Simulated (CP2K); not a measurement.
# C2H4Ge (SMILES C#[C][GeH3]) at PM6, part 2 of 2

CP2K 2026.2. Earlier steps stand in the parts before.

## (3) The distorted shape at the same level

The input, molecule.xyz:

```xyz
7

C     -0.869690    -1.928552     0.107594
C     -0.346347    -0.789275     0.097435
Ge     0.415411     1.017509    -0.063916
H     -1.226999    -2.845701     0.247856
H      0.089245     1.421477    -1.449430
H     -0.066534     1.879219     0.995600
H      2.009931     0.867409     0.115718
```

The input, calc.inp:

```
&GLOBAL
    PROJECT calc
    RUN_TYPE ENERGY_FORCE
    PRINT_LEVEL MEDIUM
&END GLOBAL

&FORCE_EVAL
    METHOD QUICKSTEP
    &DFT
        CHARGE 0
        MULTIPLICITY 1
        &QS
            METHOD PM6
            EPS_DEFAULT 1.0E-10
            &SE
                &COULOMB
                    CUTOFF [angstrom] 50
                    RC_RANGE [angstrom] 0
                &END COULOMB
                &EXCHANGE
                    CUTOFF [angstrom] 50
                    RC_RANGE [angstrom] 0
                &END EXCHANGE
            &END SE
        &END QS
        &POISSON
            PERIODIC NONE
            POISSON_SOLVER ANALYTIC
        &END POISSON
        &SCF
            SCF_GUESS ATOMIC
            EPS_SCF 1.0E-07
            MAX_SCF 150
            ADDED_MOS 2
            &DIAGONALIZATION
                ALGORITHM STANDARD
            &END DIAGONALIZATION
            &MIXING
                METHOD DIRECT_P_MIXING
                ALPHA 0.4
            &END MIXING
        &END SCF
        &PRINT
            &MOMENTS
                PERIODIC F
                REFERENCE COM
                MAX_MOMENT 1
            &END MOMENTS
            &MO ON
                ENERGIES T
                OCCUPATION_NUMBERS T
                NDIGITS 6
                &EACH
                    QS_SCF 0
                &END EACH
                ADD_LAST NUMERIC
            &END MO
            &HIRSHFELD OFF
            &END HIRSHFELD
        &END PRINT
    &END DFT
    &SUBSYS
        &CELL
            ABC [angstrom] 13.2 14.7 12.4
            PERIODIC NONE
        &END CELL
        &TOPOLOGY
            COORD_FILE_NAME molecule.xyz
            COORD_FILE_FORMAT XYZ
            &CENTER_COORDINATES
            &END CENTER_COORDINATES
        &END TOPOLOGY
    &END SUBSYS
    &PRINT
        &FORCES ON
        &END FORCES
    &END PRINT
&END FORCE_EVAL
```

The run is started by

```sh
$ OMP_NUM_THREADS=1 cp2k.psmp calc.inp > calc.out
```

Log:

```text
CP2K| version string:                                       CP2K version 2026.2
 CP2K| Input file name                                                  calc.inp

 GLOBAL| Basis set file name                                           BASIS_SET
 GLOBAL| Potential file name                                           POTENTIAL
 GLOBAL| Coordinate file name                                       molecule.xyz
 GLOBAL| Method name                                                        CP2K
 GLOBAL| Project name                                                       calc
 GLOBAL| Run type                                                   ENERGY_FORCE
 GLOBAL| FFT library                                                       FFTW3
 GLOBAL| Diagonalization library                                       ScaLAPACK
 GLOBAL| Global print level                                               MEDIUM
 GLOBAL| Total number of message passing processes                             1
 GLOBAL| Number of threads for this process                                    1
 GLOBAL| CPU model name                                 Intel(R) Xeon(R) 6975P-C

 CELL| Volume [angstrom^3]:                                          2406.096000
 CELL| Vector a [angstrom]:      13.200     0.000     0.000   |a| =    13.200000
 CELL| Vector b [angstrom]:       0.000    14.700     0.000   |b| =    14.700000
 CELL| Vector c [angstrom]:       0.000     0.000    12.400   |c| =    12.400000
 CELL| Angle (b,c), alpha [degree]:                                    90.000000
 CELL| Angle (a,c), beta  [degree]:                                    90.000000
 CELL| Angle (a,b), gamma [degree]:                                    90.000000
 CELL| Numerically orthorhombic:                                             YES
 CELL| Periodicity                                                          NONE

 GENERATE|  Preliminary Number of Bonds generated:                             0
 GENERATE|  Achieved consistency in connectivity generation.

                                   2008 - 2015

 SEMIEMPIRICAL|                             Coulomb Integral cutoff/taper values
 SEMIEMPIRICAL| Cutoff [a.u.]                                             94.486
 SEMIEMPIRICAL| Taper  [a.u.]                                             94.486
 SEMIEMPIRICAL| Range  [a.u.]                                              0.000

 SEMIEMPIRICAL|                            Exchange Integral cutoff/taper values
 SEMIEMPIRICAL| Cutoff [a.u.]                                             94.486
 SEMIEMPIRICAL| Taper  [a.u.]                                             94.486
 SEMIEMPIRICAL| Range  [a.u.]                                              0.000

 ATOMIC KIND INFORMATION

  1. Atomic kind: C                                     Number of atoms:       2

     Orbital Basis Set                                             Carbon_STO-6G

       Number of orbital shell sets:                                           2
       Number of orbital shells:                                               2
       Number of primitive Cartesian functions:                               12
       Number of Cartesian basis functions:                                    4
       Number of spherical basis functions:                                    4
       Norm type:                                                              2

     AE Potential information for                                         Carbon
       Gaussian exponent of the core charge distribution:               3.373250
       Electronic configuration (s p d ...):                       2   2   0   0

  2. Atomic kind: Ge                                    Number of atoms:       1

     Orbital Basis Set                                          Germanium_STO-6G

       Number of orbital shell sets:                                           2
       Number of orbital shells:                                               2
       Number of primitive Cartesian functions:                               12
       Number of Cartesian basis functions:                                    4
       Number of spherical basis functions:                                    4
       Norm type:                                                              2

     AE Potential information for                                      Germanium
       Gaussian exponent of the core charge distribution:               1.343725
       Electronic configuration (s p d ...):                       2   2   0   0

  3. Atomic kind: H                                     Number of atoms:       4

     Orbital Basis Set                                           Hydrogen_STO-6G

       Number of orbital shell sets:                                           1
       Number of orbital shells:                                               1
       Number of primitive Cartesian functions:                                6
       Number of Cartesian basis functions:                                    1
       Number of spherical basis functions:                                    1
       Norm type:                                                              2

     AE Potential information for                                       Hydrogen
       Gaussian exponent of the core charge distribution:              12.500000
       Electronic configuration (s p d ...):                       1   0   0   0

 MOLECULE KIND INFORMATION

 All atoms are their own molecule, skipping detailed information

 TOTAL NUMBERS AND MAXIMUM NUMBERS

  Total number of            - Atomic kinds:                                   3
                             - Atoms:                                          7
                             - Shell sets:                                    10
                             - Shells:                                        10
                             - Primitive Cartesian functions:                 60
                             - Cartesian basis functions:                     16
                             - Spherical basis functions:                     16

  Maximum angular momentum of the orbital basis functions:                     1

 MODULE QUICKSTEP: ATOMIC COORDINATES IN ANGSTROM

   Atom Kind Element         X             Y             Z       Z(eff)     Mass
      1    1 C     6      5.338844      5.904689      6.534509   4.0000  12.0107
      2    1 C     6      5.862187      7.043966      6.524350   4.0000  12.0107
      3    2 Ge   32      6.623945      8.850750      6.362999   4.0000  72.6400
      4    3 H     1      4.981535      4.987540      6.674771   1.0000   1.0079
      5    3 H     1      6.297779      9.254718      4.977485   1.0000   1.0079
      6    3 H     1      6.142000      9.712460      7.422515   1.0000   1.0079
      7    3 H     1      8.218465      8.700650      6.542633   1.0000   1.0079

 SCF PARAMETERS         Density guess:                                    ATOMIC
                        --------------------------------------------------------
                        max_scf:                                             150
                        max_scf_history:                                       0
                        max_diis:                                              4
                        --------------------------------------------------------
                        eps_scf:                                        1.00E-07
                        eps_scf_history:                                0.00E+00
                        eps_diis:                                       1.00E-01
                        eps_eigval:                                     1.00E-05
                        --------------------------------------------------------
                        level_shift [a.u.]:                             0.000000
                        added MOs                                         2    0
                        --------------------------------------------------------
                        Mixing method:                           DIRECT_P_MIXING
                        --------------------------------------------------------
                        No outer SCF

 PW_GRID| Information for grid number                                          1
 PW_GRID| Cutoff [a.u.]                                                      1.0
 PW_GRID| spherical cutoff:                                                   NO
 PW_GRID|   Bounds   1             -6       5                Points:          12
 PW_GRID|   Bounds   2             -7       7                Points:          15
 PW_GRID|   Bounds   3             -6       5                Points:          12
 PW_GRID| Volume element (a.u.^3)   7.517         Volume (a.u.^3)     16237.1408
 PW_GRID| Grid span                                                    FULLSPACE

 POISSON| Solver                                                        ANALYTIC
 POISSON| Periodicity                                                       NONE

 Extrapolation method: initial_guess

 Number of electrons:                                                         16
 Number of occupied orbitals:                                                  8
 Number of molecular orbitals:                                                10

 Number of orbital functions:                                                 16
 Number of independent orbital functions:                                     16

 SCF WAVEFUNCTION OPTIMIZATION

  Step     Update method      Time    Convergence         Total energy    Change
  ------------------------------------------------------------------------------
     1 P_Mix/Diag. 0.40E+00    0.0     0.98401215        -9.7098247134 -9.71E+00
     2 P_Mix/Diag. 0.40E+00    0.0     0.59488411       -11.0479322111 -1.34E+00
     3 P_Mix/Diag. 0.40E+00    0.0     0.35810171       -12.0534394945 -1.01E+00
     4 P_Mix/Diag. 0.40E+00    0.0     0.21542035       -12.7304457037 -6.77E-01
     5 P_Mix/Diag. 0.40E+00    0.0     0.12958479       -13.1634024615 -4.33E-01
     6 P_Mix/Diag. 0.40E+00    0.0     0.07796893       -13.4328915174 -2.69E-01
     7 DIIS/Diag.  0.15E-02    0.0     0.04731869       -13.5981183155 -1.65E-01
     8 DIIS/Diag.  0.22E-03    0.0     0.00059063       -13.8510519802 -2.53E-01
     9 DIIS/Diag.  0.18E-03    0.0     0.00119980       -13.8510519591  2.11E-08
    10 DIIS/Diag.  0.38E-03    0.0     0.00104516       -13.8510510007  9.58E-07
    11 DIIS/Diag.  0.88E-04    0.0     0.00016496       -13.8510520735 -1.07E-06
    12 DIIS/Diag.  0.41E-05    0.0     0.00001239       -13.8510521363 -6.28E-08
    13 DIIS/Diag.  0.95E-06    0.0     0.00000252       -13.8510521365 -2.15E-10
    14 DIIS/Diag.  0.45E-06    0.0     0.00000191       -13.8510521365 -9.94E-12
    15 DIIS/Diag.  0.96E-07    0.0     0.00000030       -13.8510521365 -3.05E-12
    16 DIIS/Diag.  0.46E-07    0.0     0.00000006       -13.8510521365 -1.30E-13

  *** SCF run converged in    16 steps ***

  Core-core repulsion energy [eV]:                            611.01682686387835
  Core Hamiltonian energy [eV]:                              -584.91907914062585
  Two-electron integral energy [eV]:                         -806.00808845483141
  Electronic energy [eV]:                                    -987.92312336804150

  Total energy [eV]:                                         -376.90629650416321

  Atomic reference energy [eV]:                               379.80308591489421
  Heat of formation [kcal/mol]:                                66.80155605777654

 MO| EIGENVALUES AND OCCUPATION NUMBERS
 MO|
 MO|  Index      Eigenvalue [a.u.]        Eigenvalue [eV]             Occupation
 MO|      1              -0.928292             -25.260116               2.000000
 MO|      2              -0.741503             -20.177330               2.000000
 MO|      3              -0.659733             -17.952249               2.000000
 MO|      4              -0.474483             -12.911335               2.000000
 MO|      5              -0.467508             -12.721530               2.000000
 MO|      6              -0.449470             -12.230692               2.000000
 MO|      7              -0.391415             -10.650950               2.000000
 MO|      8              -0.388490             -10.571339               2.000000
 MO|      9               0.036708               0.998879               0.000000
 MO|     10               0.057237               1.557498               0.000000
 MO| Sum:                                                              16.000000
 MO| E(Fermi):           -0.388490 a.u.        -10.571339 eV
 MO| Band gap:            0.425198 a.u.         11.570217 eV

 POPULATION ANALYSIS

  # Atom   Element   Kind        Atomic population                    Net charge
       1      C         1                 4.229158                     -0.229158
       2      C         1                 4.153230                     -0.153230
       3      Ge        2                 4.082933                     -0.082933
       4      H         3                 0.819879                      0.180121
       5      H         3                 0.906146                      0.093854
       6      H         3                 0.909957                      0.090043
       7      H         3                 0.898697                      0.101303
 # Total charge                          16.000000                      0.000000

 SE_DIPOLE| Dipole type                                             non-periodic
 SE_DIPOLE| Moment [a.u.]          -0.28089656      -0.47457922       0.01789540
 SE_DIPOLE| Moment [Debye]         -0.71396776      -1.20625995       0.04548556
 SE_DIPOLE| Derivative [a.u.]       0.00000000       0.00000000       0.00000000

 ENERGY| Total FORCE_EVAL ( QS ) energy [hartree]            -13.851052136525263

 FORCES| Atomic forces [hartree/bohr]
 FORCES|   Atom     x               y               z               |f|
 FORCES|      1  5.52793622E-02  1.13869850E-01  5.06801591E-03   1.26680051E-01
 FORCES|      2 -2.75094364E-02 -5.30702247E-02 -4.58196912E-03   5.99517496E-02
 FORCES|      3  2.48816835E-02 -6.29230516E-02 -9.39686241E-04   6.76704634E-02
 FORCES|      4 -8.96428211E-03 -1.73157189E-02 -2.03613211E-03   1.96045482E-02
 FORCES|      5 -4.13943499E-03  5.29986424E-03 -1.49868066E-02   1.64264377E-02
 FORCES|      6 -1.33756655E-02  1.49967405E-02  2.11739553E-02   2.91915576E-02
 FORCES|      7 -2.61722268E-02 -8.57459277E-04 -3.69737714E-03   2.64460070E-02
 FORCES| Sum     3.12250226E-17 -1.94289029E-16 -3.46944695E-17
 FORCES| Total atomic force                                       1.99817254E-16

 MEMORY| Estimated peak process memory [MiB]                                 188

 -------------------------------------------------------------------------------
 ----                             MULTIGRID INFO                            ----
 -------------------------------------------------------------------------------
 total grid count     :           930              cutoff [a.u.]            1.00

 -------------------------------------------------------------------------------
 -                                                                             -
 -                                T I M I N G                                  -
 -                                                                             -
 -------------------------------------------------------------------------------
 SUBROUTINE                       CALLS  ASD         SELF TIME        TOTAL TIME
                                MAXIMUM       AVERAGE  MAXIMUM  AVERAGE  MAXIMUM
 CP2K                                 1  1.0    0.004    0.004    0.036    0.036
 qs_forces                            1  2.0    0.000    0.000    0.025    0.025
 qs_energies                          1  3.0    0.000    0.000    0.024    0.024
 scf_env_do_scf                       1  4.0    0.000    0.000    0.023    0.023
 scf_env_do_scf_inner_loop           16  5.0    0.001    0.001    0.023    0.023
 qs_scf_new_mos                      16  6.0    0.000    0.000    0.017    0.017
 calculate_dm_sparse                 16  7.0    0.000    0.000    0.010    0.010
 cp_dbcsr_plus_fm_fm_t               16  8.0    0.000    0.000    0.010    0.010
 dbcsr_multiply_generic              16  9.0    0.000    0.000    0.007    0.007
 rebuild_ks_matrix                   17  6.8    0.000    0.000    0.004    0.004
 build_se_fock_matrix                17  7.8    0.000    0.000    0.004    0.004
 qs_ks_update_qs_env                 16  6.0    0.000    0.000    0.004    0.004
 make_m2s                            32 10.0    0.000    0.000    0.004    0.004
 qs_init_subsys                       1  2.0    0.001    0.001    0.004    0.004
 build_fock_matrix_coulomb           17  8.8    0.001    0.001    0.003    0.003
 -------------------------------------------------------------------------------

 -------------------------------------------------------------------------------
```

Run time: 0.97 s. Hardware: 1 thread of Intel Xeon 6975P-C (Granite Rapids), shared host; peak memory 0.19 GiB.

## (4) Summary of results

What follows sums up all 2 parts.

At PM6:

| quantity | value |
| --- | --- |
| first shape: total energy | -13.86705 Eh |
| first shape: dipole moment | 1.01 D |
| first shape: HOMO energy | -10.84 eV |
| first shape: LUMO energy | 1.30 eV |
| first shape: HOMO–LUMO gap | 12.15 eV |
| first shape: heat of formation at this unrelaxed shape | 56.8 kcal/mol |
| first shape: largest force on an atom | 0.969 eV/Å |
| distorted shape: total energy | -13.85105 Eh |
| distorted shape: dipole moment | 1.40 D |
| distorted shape: HOMO energy | -10.57 eV |
| distorted shape: LUMO energy | 1.00 eV |
| distorted shape: HOMO–LUMO gap | 11.57 eV |
| distorted shape: heat of formation at this unrelaxed shape | 66.8 kcal/mol |
| distorted shape: largest force on an atom | 6.514 eV/Å |
| energy change with the atoms displaced | 0.435 eV |

What this shows: With the atoms displaced the energy rises by 0.44 eV (42.0 kJ/mol). The first shape isn't relaxed at this level, so the change isn't measured from a minimum. The largest force (first shape) is 0.97 eV/Å: the shape isn't a stationary point for this species at this level.
